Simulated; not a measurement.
# KBeBr6: a trial structure relaxed, part 2 of 3

Aim: relax a trial structure of KBeBr6 and see where it ends.

DFT PBE, scalar-relativistic, plane waves, PAW.

## (3) A loose first relaxation

input.yaml reads:

```yaml
crystal:
  lattice:
    - [0.0, 5.68804047, 5.68804047]
    - [5.68804047, 0.0, 5.68804047]
    - [5.68804047, 5.68804047, 0.0]
  atoms:
    - { symbol: K, position: [0.0, 0.0, 0.0] }
    - { symbol: Be, position: [0.5, 0.5, 0.5] }
    - { symbol: Br, position: [0.75, 0.25, 0.25] }
    - { symbol: Br, position: [0.25, 0.75, 0.75] }
    - { symbol: Br, position: [0.25, 0.75, 0.25] }
    - { symbol: Br, position: [0.75, 0.25, 0.75] }
    - { symbol: Br, position: [0.25, 0.25, 0.75] }
    - { symbol: Br, position: [0.75, 0.75, 0.25] }
basis:
  ecutwfc: 420
kpoints:
  mp_grid: { grid: [4, 4, 4] }
hamiltonian:
  xc: pbe
scf:
  occupations: { method: gaussian, width: 0.1 }
  lower_state_search: "off"
output:
  forces: true
  stress: true
  eigenvalues: true
relax:
  adjacent_minimum: "off"
  f_tol: 0.04
  max_steps: 70
  cell: { stress_tol: 0.4 }
```

The run is started by

```sh
$ dft run input.yaml --threads 1 --pin off --max-ram 2048MiB --backend cpu --events-out ev --progress --plain --runs-dir out
```

The program printed:

```text
Warning: RAYON_NUM_THREADS=1 ignored (pool sized by the plan → 1); use --threads N
Engine: dft, aarch64-unknown-linux-gnu
Pseudopotentials: kind: paw
Pseudopotential: K, paw, valence charge 9, recommended cutoff 420 eV (normal), K.paw
Pseudopotential: Be, paw, valence charge 2, recommended cutoff 420 eV (normal), Be.paw
Pseudopotential: Br, paw, valence charge 7, recommended cutoff 420 eV (normal), Br.paw
Functional definition: PBE
  parameter kappa = 0.804
  parameter beta = 0.06672455060314922
  exchange = pbe_x(kappa = kappa, mu = beta*pi^2/3)
  correlation = pbe_c(beta = beta)
Crystal: 8 atoms, lattice volume = 368.059 Å³
Basis set: ecut = 420 eV, 7239 PW (Γ), exchange–correlation on 108×108×108 points (8 copies of the dense FFT grid, shifted against one another)
Bands: 35, of which v1, the nominal top of the filled ones, is band 27 counted from 1 (26 counted from 0)
Symmetry: 48 space group operations
Space group: Fm-3m (ITA 225), of the structure as read, at distance tolerance 7.2e-5 Å
k-points: 8 of 64
Non-local potential: K, projectors of the file, l = 0: 3, l = 1: 2, l = 2: 2
Non-local potential: Be, projectors of the file, l = 0: 2, l = 1: 2, l = 2: 1
Non-local potential: Br, projectors of the file, l = 0: 2, l = 1: 2, l = 2: 2
PAW form: soft (Blöchl's): semilocal exchange-correlation on the pseudo side does not see the compensation charge
PAW one-centre angular grid: K, 110 points (default); XC on 64 Gauss nodes
PAW one-centre angular grid: Be, 110 points (default); XC on 64 Gauss nodes
PAW one-centre angular grid: Br, 110 points (default); XC on 64 Gauss nodes
Initial density: superposition of atomic densities (neutral atoms: chi_scale 0, normalization atom), corrected by the library's trained network
Initial wavefunctions: pseudopotential atomic-orbital guess
Functional: x = pbe(κ = 0.804, μ = 0.2195149727645171), c = pbe(β = 0.06672455060314922)
SCF iter   1: F=—  HF=-18329.618135 eV  |F-HF|=—  |Δ(HF+E_count)|=         —  Δρ=2.28e-3  dr2=6.68e-2  ethr=1.77e-3  ⟨swp⟩=10.4  Hψ=1536  notcnv=0  defer=6
preconditioner: auto → LDOS  [metal: Δε(μ)=0.035 eV  Ē_g=10.090 eV  σ=0.100 eV  W_gap=0.19  n_scr=58 (ndim 8)  ℏωp=13.8 eV  f_vac=0.233  D(μ)=21.24/eV (n_scr^D=180)  β→1.0]
SCF iter   2: F=—  HF=-18329.598398 eV  |F-HF|=—  |Δ(HF+E_count)|=   1.97e-2  Δρ=1.26e-3  dr2=1.56e-2  ethr=1.26e-4  ⟨swp⟩=2.2  Hψ=540  notcnv=0  defer=20
SCF iter   3: F=—  HF=-18329.597636 eV  |F-HF|=—  |Δ(HF+E_count)|=   7.62e-4  Δρ=3.37e-4  dr2=1.34e-3  ethr=2.94e-5  ⟨swp⟩=2.0  Hψ=393  notcnv=0  defer=20
SCF iter   4: F=—  HF=-18329.597463 eV  |F-HF|=—  |Δ(HF+E_count)|=   1.73e-4  Δρ=7.61e-5  dr2=4.04e-5  ethr=2.53e-6  ⟨swp⟩=2.1  Hψ=418  notcnv=0  defer=20
SCF iter   5: F=—  HF=-18329.597416 eV  |F-HF|=—  |Δ(HF+E_count)|=   4.66e-5  Δρ=1.48e-5  dr2=9.69e-7  ethr=7.61e-8  ⟨swp⟩=2.0  Hψ=450  notcnv=0  defer=19
SCF iter   6: F=-18329.597417 eV  HF=-18329.597417 eV  |F-HF|=9.85e-9  |Δ(HF+E_count)|=   7.75e-7  Δρ=2.19e-6  dr2=2.91e-8  ethr=1.89e-10  ⟨swp⟩=14.0  Hψ=1603  notcnv=0
SCF 1 converged in 6 iterations: F = -18329.597417 eV  dr2 = 2.91e-8
relax step   1: F+E_penalty+E_count = -18329.59741716 eV  Δ(F+E_penalty+E_count) = +0.000e0 eV  max|allowed force component| = 1.942e0 eV/Å  Δτ_max = 0.0000 Å  P = -1.080 GPa  Ω = 368.059 Å³  (6 SCF iters, dr2 threshold 1.00e-7 eV, accepted)
Crystal: 8 atoms, lattice volume = 354.601 Å³
Basis set: ecut = 420 eV, 6879 PW (Γ), exchange–correlation on 108×108×108 points (8 copies of the dense FFT grid, shifted against one another)
Initial density: handed on by an earlier stage of this run
Initial wavefunctions: those handed on with the density
iter 1 solved again at ethr=3.22e-4 eV; its pass at ethr=3.10e-3 eV (dr2=1.71e-1 eV) is discarded
SCF iter   1: F=—  HF=-18331.737315 eV  |F-HF|=—  |Δ(HF+E_count)|=         —  Δρ=4.88e-3  dr2=2.21e-1  ethr=3.22e-4  ⟨swp⟩=2.0  Hψ=1605  notcnv=0
eigensolver tolerance schedule calibrated: the retry pair's looser diagonalisation under-reported the residual by θ = 0.23 (0.23/decade); ethr = c·dr2/N_el runs at the constant in force after the calibration composes with the one it found (an armed cap, an earlier calibration), c = 1.9e-2
preconditioner: auto → LDOS  [metal: Δε(μ)=0.007 eV  Ē_g=10.365 eV  σ=0.100 eV  W_gap=0.04  n_scr=58 (ndim 8)  ℏωp=14.1 eV  f_vac=0.229  D(μ)=16.59/eV (n_scr^D=168)  β→1.0]
SCF iter   2: F=—  HF=-18331.708374 eV  |F-HF|=—  |Δ(HF+E_count)|=   2.89e-2  Δρ=3.25e-3  dr2=1.42e-1  ethr=7.75e-5  ⟨swp⟩=3.9  Hψ=659  notcnv=0
SCF iter   3: F=—  HF=-18331.672210 eV  |F-HF|=—  |Δ(HF+E_count)|=   3.62e-2  Δρ=4.45e-4  dr2=1.58e-3  ethr=4.96e-5  ⟨swp⟩=3.0  Hψ=552  notcnv=0  defer=14
SCF iter   4: F=—  HF=-18331.671942 eV  |F-HF|=—  |Δ(HF+E_count)|=   2.68e-4  Δρ=1.44e-4  dr2=6.90e-5  ethr=5.53e-7  ⟨swp⟩=2.0  Hψ=481  notcnv=0  defer=14
SCF iter   5: F=—  HF=-18331.671979 eV  |F-HF|=—  |Δ(HF+E_count)|=   3.65e-5  Δρ=3.25e-5  dr2=7.02e-6  ethr=2.41e-8  ⟨swp⟩=2.0  Hψ=476  notcnv=0  defer=14
SCF iter   6: F=-18331.671979 eV  HF=-18331.671979 eV  |F-HF|=7.93e-9  |Δ(HF+E_count)|=   5.23e-7  Δρ=8.67e-6  dr2=3.02e-7  ethr=2.80e-10  ⟨swp⟩=11.9  Hψ=1652  notcnv=0
SCF 2 converged in 6 iterations: F = -18331.671979 eV  dr2 = 3.02e-7
relax step   2: F+E_penalty+E_count = -18331.67197934 eV  Δ(F+E_penalty+E_count) = -2.075e0 eV  max|allowed force component| = 1.403e0 eV/Å  Δτ_max = 0.1949 Å  P = -1.365 GPa  Ω = 354.601 Å³  energy of the carried Pulay correction = +4.523e-4 eV  (6 SCF iters, dr2 threshold 8.00e-7 eV, accepted)
Crystal: 8 atoms, lattice volume = 338.561 Å³
Basis set: ecut = 420 eV, 6615 PW (Γ), exchange–correlation on 108×108×108 points (8 copies of the dense FFT grid, shifted against one another)
iter 1 solved again at ethr=5.01e-4 eV; its pass at ethr=3.10e-3 eV (dr2=2.66e-1 eV) is discarded
SCF iter   1: F=—  HF=-18332.937784 eV  |F-HF|=—  |Δ(HF+E_count)|=         —  Δρ=6.13e-3  dr2=2.82e-1  ethr=5.01e-4  ⟨swp⟩=2.1  Hψ=1570  notcnv=0
preconditioner: auto → LDOS  [metal: Δε(μ)=0.011 eV  Ē_g=11.060 eV  σ=0.100 eV  W_gap=0.06  n_scr=58 (ndim 8)  ℏωp=14.4 eV  f_vac=0.232  D(μ)=18.96/eV (n_scr^D=168)  β→1.0]
SCF iter   2: F=—  HF=-18332.918329 eV  |F-HF|=—  |Δ(HF+E_count)|=   1.95e-2  Δρ=4.44e-3  dr2=2.58e-1  ethr=5.01e-4  ⟨swp⟩=4.1  Hψ=647  notcnv=0  defer=5
SCF iter   3: F=—  HF=-18332.842824 eV  |F-HF|=—  |Δ(HF+E_count)|=   7.55e-2  Δρ=6.87e-4  dr2=3.40e-3  ethr=4.88e-4  ⟨swp⟩=3.4  Hψ=551  notcnv=0  defer=11
SCF iter   4: F=—  HF=-18332.842297 eV  |F-HF|=—  |Δ(HF+E_count)|=   5.28e-4  Δρ=1.97e-4  dr2=1.49e-4  ethr=6.41e-6  ⟨swp⟩=2.1  Hψ=428  notcnv=0  defer=10
SCF iter   5: F=—  HF=-18332.842312 eV  |F-HF|=—  |Δ(HF+E_count)|=   1.56e-5  Δρ=4.98e-5  dr2=1.42e-5  ethr=2.82e-7  ⟨swp⟩=2.1  Hψ=403  notcnv=0  defer=9
SCF iter   6: F=-18332.842315 eV  HF=-18332.842315 eV  |F-HF|=1.61e-8  |Δ(HF+E_count)|=   2.67e-6  Δρ=9.51e-6  dr2=3.76e-7  ethr=1.51e-9  ⟨swp⟩=11.4  Hψ=1668  notcnv=0
SCF 3 converged in 6 iterations: F = -18332.842315 eV  dr2 = 3.76e-7
relax step   3: F+E_penalty+E_count = -18332.84231480 eV  Δ(F+E_penalty+E_count) = -1.170e0 eV  max|allowed force component| = 3.494e-1 eV/Å  Δτ_max = 0.1949 Å  P = +0.095 GPa  Ω = 338.561 Å³  energy of the carried Pulay correction = +1.014e-3 eV  (6 SCF iters, dr2 threshold 8.00e-7 eV, accepted)
Crystal: 8 atoms, lattice volume = 343.413 Å³
Basis set: ecut = 420 eV, 6735 PW (Γ), exchange–correlation on 108×108×108 points (8 copies of the dense FFT grid, shifted against one another)
iter 1 solved again at ethr=5.26e-5 eV; its pass at ethr=3.10e-3 eV (dr2=2.79e-2 eV) is discarded
SCF iter   1: F=—  HF=-18332.911142 eV  |F-HF|=—  |Δ(HF+E_count)|=         —  Δρ=2.03e-3  dr2=2.98e-2  ethr=5.26e-5  ⟨swp⟩=2.2  Hψ=1557  notcnv=0
preconditioner: auto → LDOS  [metal: Δε(μ)=0.011 eV  Ē_g=11.201 eV  σ=0.100 eV  W_gap=0.06  n_scr=58 (ndim 8)  ℏωp=14.3 eV  f_vac=0.247  D(μ)=21.26/eV (n_scr^D=228)  β→1.0]
SCF iter   2: F=—  HF=-18332.907800 eV  |F-HF|=—  |Δ(HF+E_count)|=   3.34e-3  Δρ=1.43e-3  dr2=2.35e-2  ethr=5.26e-5  ⟨swp⟩=3.0  Hψ=646  notcnv=0
SCF iter   3: F=—  HF=-18332.901413 eV  |F-HF|=—  |Δ(HF+E_count)|=   6.39e-3  Δρ=2.61e-4  dr2=8.11e-4  ethr=4.44e-5  ⟨swp⟩=2.1  Hψ=465  notcnv=0
SCF iter   4: F=—  HF=-18332.901252 eV  |F-HF|=—  |Δ(HF+E_count)|=   1.61e-4  Δρ=9.00e-5  dr2=4.96e-5  ethr=1.53e-6  ⟨swp⟩=2.0  Hψ=412  notcnv=0
SCF iter   5: F=—  HF=-18332.901190 eV  |F-HF|=—  |Δ(HF+E_count)|=   6.14e-5  Δρ=2.23e-5  dr2=4.00e-6  ethr=9.36e-8  ⟨swp⟩=2.2  Hψ=451  notcnv=0
SCF iter   6: F=-18332.901190 eV  HF=-18332.901190 eV  |F-HF|=1.02e-8  |Δ(HF+E_count)|=   2.25e-9  Δρ=4.05e-6  dr2=1.05e-7  ethr=1.51e-9  ⟨swp⟩=10.1  Hψ=1528  notcnv=0
SCF 4 converged in 6 iterations: F = -18332.901190 eV  dr2 = 1.05e-7
relax step   4: F+E_penalty+E_count = -18332.90119011 eV  Δ(F+E_penalty+E_count) = -5.888e-2 eV  max|allowed force component| = 1.245e-1 eV/Å  Δτ_max = 0.0691 Å  P = +0.679 GPa  Ω = 343.413 Å³  energy of the carried Pulay correction = +8.414e-4 eV  (6 SCF iters, dr2 threshold 8.00e-7 eV, accepted)
Crystal: 8 atoms, lattice volume = 350.063 Å³
Basis set: ecut = 420 eV, 6855 PW (Γ), exchange–correlation on 108×108×108 points (8 copies of the dense FFT grid, shifted against one another)
iter 1 solved again at ethr=6.37e-6 eV; its pass at ethr=3.10e-3 eV (dr2=3.38e-3 eV) is discarded
SCF iter   1: F=—  HF=-18332.924701 eV  |F-HF|=—  |Δ(HF+E_count)|=         —  Δρ=6.06e-4  dr2=3.39e-3  ethr=6.37e-6  ⟨swp⟩=2.4  Hψ=1546  notcnv=0
preconditioner: auto → LDOS  [metal: Δε(μ)=0.011 eV  Ē_g=11.157 eV  σ=0.100 eV  W_gap=0.06  n_scr=58 (ndim 8)  ℏωp=14.2 eV  f_vac=0.253  D(μ)=21.73/eV (n_scr^D=228)  β→1.0]
SCF iter   2: F=—  HF=-18332.923358 eV  |F-HF|=—  |Δ(HF+E_count)|=   1.34e-3  Δρ=3.79e-4  dr2=1.38e-3  ethr=6.37e-6  ⟨swp⟩=2.0  Hψ=481  notcnv=0
SCF iter   3: F=—  HF=-18332.922998 eV  |F-HF|=—  |Δ(HF+E_count)|=   3.60e-4  Δρ=1.35e-4  dr2=1.53e-4  ethr=2.60e-6  ⟨swp⟩=2.0  Hψ=473  notcnv=0
SCF iter   4: F=—  HF=-18332.922933 eV  |F-HF|=—  |Δ(HF+E_count)|=   6.47e-5  Δρ=3.47e-5  dr2=9.58e-6  ethr=2.88e-7  ⟨swp⟩=2.1  Hψ=400  notcnv=0
SCF iter   5: F=—  HF=-18332.922933 eV  |F-HF|=—  |Δ(HF+E_count)|=   1.48e-7  Δρ=9.92e-6  dr2=8.43e-7  ethr=1.81e-8  ⟨swp⟩=2.0  Hψ=482  notcnv=0
SCF iter   6: F=-18332.922933 eV  HF=-18332.922933 eV  |F-HF|=1.40e-9  |Δ(HF+E_count)|=   3.33e-7  Δρ=2.95e-6  dr2=5.27e-8  ethr=1.51e-9  ⟨swp⟩=9.5  Hψ=1425  notcnv=0
SCF 5 converged in 6 iterations: F = -18332.922933 eV  dr2 = 5.27e-8
relax step   5: F+E_penalty+E_count = -18332.92293334 eV  Δ(F+E_penalty+E_count) = -2.174e-2 eV  max|allowed force component| = 1.246e-2 eV/Å  Δτ_max = 0.0055 Å  P = +0.301 GPa  Ω = 350.063 Å³  energy of the carried Pulay correction = +6.086e-4 eV  (6 SCF iters, dr2 threshold 8.00e-7 eV, accepted)
Initial wavefunctions: pseudopotential atomic-orbital guess (no wavefunctions were taken with the density)
iter 1 solved again at ethr=7.49e-7 eV; its pass at ethr=3.10e-3 eV (dr2=3.97e-4 eV) is discarded
SCF iter   1: F=—  HF=-18332.922234 eV  |F-HF|=—  |Δ(HF+E_count)|=         —  Δρ=1.94e-5  dr2=2.35e-7  ethr=7.49e-7  ⟨swp⟩=3.1  Hψ=2350  notcnv=0
eigensolver tolerance schedule: the retry pair's looser diagonalisation over-reported the residual by 1687.26 of it (diagonalisation noise at 0.69 of the residual, at the tolerance the schedule requests for it); recorded, not acted on — ethr = c·dr2/N_el stays at c = 1.0e-1
preconditioner: auto → LDOS  [metal: Δε(μ)=0.011 eV  Ē_g=11.155 eV  σ=0.100 eV  W_gap=0.06  n_scr=58 (ndim 8)  ℏωp=14.2 eV  f_vac=0.252  D(μ)=21.68/eV (n_scr^D=228)  β→1.0]
SCF iter   2: F=—  HF=-18332.922171 eV  |F-HF|=—  |Δ(HF+E_count)|=   6.33e-5  Δρ=2.24e-6  dr2=2.63e-8  ethr=4.44e-10  ⟨swp⟩=3.0  Hψ=634  notcnv=0
SCF iter   3: F=—  HF=-18332.922171 eV  |F-HF|=—  |Δ(HF+E_count)|=  1.24e-10  Δρ=1.20e-6  dr2=1.37e-8  ethr=9.66e-12  ⟨swp⟩=10.2  Hψ=1548  notcnv=0
SCF iter   4: F=-18332.922171 eV  HF=-18332.922171 eV  |F-HF|=5.13e-10  |Δ(HF+E_count)|=   3.11e-9  Δρ=3.62e-7  dr2=8.45e-10  ethr=9.66e-12  ⟨swp⟩=3.1  Hψ=1114  notcnv=0
SCF 6 converged in 4 iterations: F = -18332.922171 eV  dr2 = 8.45e-10
relax step   6: F+E_penalty+E_count = -18332.92217118 eV  Δ(F+E_penalty+E_count) = +7.622e-4 eV  max|allowed force component| = 1.247e-2 eV/Å  Δτ_max = 0.0000 Å  P = +0.303 GPa  Ω = 350.063 Å³  stress off target by 3.03e-1 GPa  SCF on the basis re-selected at this cell (its energy is not comparable with the rows above)  (4 SCF iters)
basis re-selected at this cell: Δ(F+E_penalty+E_count) = +7.622e-4 eV, ΔP = +0.002 GPa vs the last step (what re-selecting the basis moved, of the pressure what is left beyond the Pulay correction that the steps carried, after the strain that the cell walked since its last selection, with what the two solves' SCF thresholds leave and, on support functions, any second-order correction that the steps lacked; it is no measure of the basis error at this ecutwfc). This SCF's stress stands 3.03e-1 GPa from its target on what of the cell is left free (relax.cell.stress_tol is 4.00e-1 GPa) and its largest allowed force component is 1.25e-2 eV/Å (relax.f_tol is 4.00e-2 eV/Å): within both
SCF converged after 4 iterations
Free energy (F): -18332.922171 eV
Harris-Foulkes:  -18332.922171 eV  (|F-HF|=5.13e-10)
Internal energy: -18332.813793 eV  (E = F + TS)
E sigma→0 (E₀):  -18332.867982 eV
Entropy (-TS):   -0.108378 eV (-13.547 meV/atom)
Fermi energy:    -0.901057 eV
--- Per-component energies (eV) ---
  E_band       = -385.385910
  E_kinetic    = 1067.080297
  E_local      = -2869.827647  (includes V_loc(G=0)·N_el)
  E_nonlocal   = 437.651783
  E_hartree    = 938.337168
  E_xc         = -1733.841782
  E_vxc        = -796.475636  (∫ρ·V_xc dr)
  E_paw        = -14321.686051  (= ΣΔE_a)
  E_vpaw       = -100.488393  (= ΣTr[D̂ρ^β])
  E_aug_tail   = -0.000004  (compensation charges beyond the density's cutoff)
  E_ewald      = -1850.527557
  E_smearing   = -0.108378  (= −TS)
  E_closure    = -0.000000  (closes the sum)
  Σ components = -18332.922171   (vs F -18332.922171, Δ=0.00e0)
--- Forces (eV/Å), atoms counted from 1 ---
  atom   1  K      0.00000000     0.00000000    -0.00000000
  atom   2  Be     0.00000000    -0.00000000     0.00000000
  atom   3  Br     0.01247059    -0.00000000    -0.00000000
  atom   4  Br    -0.01247059    -0.00000000     0.00000000
  atom   5  Br    -0.00000000     0.01247059    -0.00000000
  atom   6  Br     0.00000000    -0.01247059     0.00000000
  atom   7  Br    -0.00000000    -0.00000000     0.01247059
  atom   8  Br     0.00000000     0.00000000    -0.01247059
  max |Σ_I F_I| component: 6.94e-18 eV/Å
--- Stress (GPa, compression-positive) ---
        0.302851      -0.000000       0.000000
       -0.000000       0.302851      -0.000000
       -0.000000      -0.000000       0.302851
  P = ⅓ Tr σ = 0.3029 GPa (3.029 kbar)
--- Band table (eV; the first three rows and the last of 8) ---
  k-point 0: bands = ["-29.3424", "-14.9376", "-14.3073", "-14.3073", "-14.3073", "-13.9167", "-13.9167", "-12.8106", "-12.8106", "-12.8106", "-5.2663", "-3.8059", "-3.8059", "-3.8059", "-3.0196", "-3.0196", "-3.0196", "-1.5888", "-1.5888", "-1.5888", "-1.5584", "-1.5584", "-1.2764", "-1.2764", "-1.2764", "-0.7572", "-0.7572", "-0.7572", "3.8246", "4.8484", "5.7893", "5.9610", "5.9610", "5.9610", "6.2702"]
  k-point 1: bands = ["-29.3424", "-14.9373", "-14.3023", "-14.2864", "-14.2864", "-13.9488", "-13.9488", "-12.8219", "-12.7988", "-12.7988", "-5.1734", "-3.8667", "-3.7700", "-3.7700", "-2.9729", "-2.9533", "-2.9533", "-1.6818", "-1.6818", "-1.5787", "-1.5787", "-1.5514", "-1.5068", "-1.2951", "-1.2951", "-0.8328", "-0.8328", "-0.8085", "4.2559", "5.1094", "5.7026", "5.8978", "6.1633", "6.1633", "6.5512"]
  k-point 2: bands = ["-29.3424", "-14.9370", "-14.2971", "-14.2613", "-14.2613", "-13.9848", "-13.9848", "-12.8333", "-12.7873", "-12.7873", "-5.0680", "-3.9388", "-3.7323", "-3.7323", "-2.9128", "-2.8754", "-2.8754", "-1.7976", "-1.7976", "-1.7374", "-1.5829", "-1.5829", "-1.5084", "-1.3313", "-1.3313", "-0.8937", "-0.8937", "-0.8654", "4.9545", "5.1786", "5.5496", "5.9673", "6.3415", "6.3415", "7.1436"]
  k-point 7: bands = ["-29.3424", "-14.9176", "-14.3124", "-14.3124", "-14.2742", "-13.9612", "-13.9398", "-12.8093", "-12.8093", "-12.8022", "-5.0713", "-3.8018", "-3.6998", "-3.6998", "-2.9085", "-2.9085", "-2.7508", "-1.8881", "-1.7706", "-1.7208", "-1.7208", "-1.5155", "-1.5155", "-1.4843", "-1.4241", "-1.0786", "-0.9045", "-0.9045", "5.1525", "5.6466", "6.1421", "6.1421", "6.5160", "6.6810", "6.6810"]
--- Relaxed structure (5 steps of the walk, 5 accepted, 1 SCFs on fresh bases) ---
  F+E_penalty+E_count = -18332.92217118 eV   max|allowed force component| = 1.247e-2 eV/Å   (the final SCF, on the basis selected at the relaxed cell)
  cell:  # Å, volume = 350.0630 Å³
    - [2.356609388333879e-34, 5.593780109867804, 5.593780109867804]
    - [5.593780109867804, 8.693978708008431e-34, 5.593780109867804]
    - [5.593780109867804, 5.593780109867804, 1.5923037602798642e-35]
  atoms:
    - { symbol: K, position: [1.4295813007183512e-19, 1.4295813007183757e-19, -1.4295813007183582e-19] }
    - { symbol: Be, position: [0.5, 0.5, 0.5] }
    - { symbol: Br, position: [0.7101440349846434, 0.2898559650153566, 0.2898559650153566] }
    - { symbol: Br, position: [0.2898559650153566, 0.7101440349846434, 0.7101440349846433] }
    - { symbol: Br, position: [0.2898559650153566, 0.7101440349846434, 0.2898559650153566] }
    - { symbol: Br, position: [0.7101440349846434, 0.2898559650153566, 0.7101440349846433] }
    - { symbol: Br, position: [0.2898559650153566, 0.2898559650153566, 0.7101440349846434] }
    - { symbol: Br, position: [0.7101440349846434, 0.7101440349846434, 0.2898559650153566] }
```

Run time: 50 s. Hardware: 1 thread of Arm Neoverse V1, shared host; peak memory 0.53 GiB.

Step by step:

| step | energy from step 1 (eV/cell) | largest force component (eV/Å) | pressure (GPa) | volume (Å³) |
| --- | --- | --- | --- | --- |
| 1 | 0.0000 | 1.9416 | -1.08 | 368.06 |
| 2 | -2.0746 | 1.4033 | -1.36 | 354.60 |
| 3 | -3.2449 | 0.3494 | 0.10 | 338.56 |
| 4 | -3.3038 | 0.1245 | 0.68 | 343.41 |
| 5 | -3.3255 | 0.0125 | 0.30 | 350.06 |
| 6 | -3.3248 | 0.0125 | 0.30 | 350.06 |

Step 1 is the start. Step 6 repeats the geometry before it on a plane-wave basis chosen anew for that cell, so its energy need not be comparable with the rows above.

Lengths and angles in the start's conventional setting:

|  | before | after | change |
| --- | --- | --- | --- |
| a (Å) | 11.376 | 11.188 | -1.7 % |
| b (Å) | 11.376 | 11.188 | -1.7 % |
| c (Å) | 11.376 | 11.188 | -1.7 % |
| volume (Å³/atom) | 46.01 | 43.76 | -4.9 % |
| shortest distance (Å) | 2.844 | 2.351 | -17.3 % |
| space group (0.01 Å) | Fm-3m | Fm-3m | same |

The run keeps the 48 symmetry operations of the start, so it could not have lowered the symmetry.

(Part 2 of 3 ends here.)
